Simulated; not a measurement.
# Sr2CuO3: the cost of one run

Computed with an electronic-structure code (DFT PBE+U (U_eff = 4 eV on Cu 3d), scalar-relativistic, plane waves, PAW, unless a step's input says otherwise).

### Step 1. The system as given

It takes space group Immm (No. 71, orthorhombic). The conventional cell has a = 3.485 Å, b = 3.912 Å, c = 12.688 Å, α = 90.00°, β = 90.00°, γ = 90.00°. Sr (site symmetry mm2) is surrounded by 7 O at 2.52 to 2.62 Å. Cu (site symmetry mmm) is surrounded by 4 O at 1.95 to 1.96 Å. O (site symmetry mm2) is surrounded by 1 Cu at 1.95 Å and 5 Sr at 2.52 to 2.62 Å. Around O (site symmetry mmm) lie 2 Cu at 1.96 Å and 4 Sr at 2.56 Å.

As a file:

```
Sr Cu O
1.0
    -1.74250    1.95600    6.34400
     1.74250   -1.95600    6.34400
     1.74250    1.95600   -6.34400
Sr Cu O
2 1 3
Cartesian
  1.7425 0.0000 1.8727
  0.0000 1.9560 4.4713
  0.0000 1.9560 0.0000
  1.7425 0.0000 4.3900
  0.0000 1.9560 1.9540
  0.0000 0.0000 0.0000
```

Starting moments: Cu 1.00 μB.

### Step 2. First run, at the start cell

Contents of input.yaml:

```yaml
crystal:
  lattice:
    - [-1.7425, 1.956, 6.344]
    - [1.7425, -1.956, 6.344]
    - [1.7425, 1.956, -6.344]
  atoms:
    - { symbol: Sr, position: [0.1476, 0.6476, 0.5] }
    - { symbol: Sr, position: [0.8524, 0.3524, 0.5] }
    - { symbol: Cu, position: [0.5, 0.0, 0.5], spin: 1.0 }
    - { symbol: O, position: [0.346, 0.846, 0.5] }
    - { symbol: O, position: [0.654, 0.154, 0.5] }
    - { symbol: O, position: [0.0, 0.0, 0.0] }
basis:
  ecutwfc: 420
  ecutrho_ratio: 4
kpoints:
  mp_grid: { grid: [5, 5, 5] }
hamiltonian:
  xc: pbe
  hubbard: { sites: [{ species: Cu, l: d, u_eff: 4.0 }] }
scf:
  occupations: { method: gaussian, width: 0.05 }
output:
  forces: true
  stress: true
  eigenvalues: true
  populations: true
  hubbard: { sites: [{ species: Cu, l: d }] }
magnetization:
  spin_polarized: true
```

Launch:

```console
> dft run input.yaml --threads 4 --pin off --max-ram 10240MiB --backend cpu --events-out ev --progress --plain --runs-dir out
```

Q: Estimate wall time and peak memory on 4 threads of AMD EPYC 9R45 (Zen 5), shared host.

About 2.2 s, with a peak of 0.58 GiB.
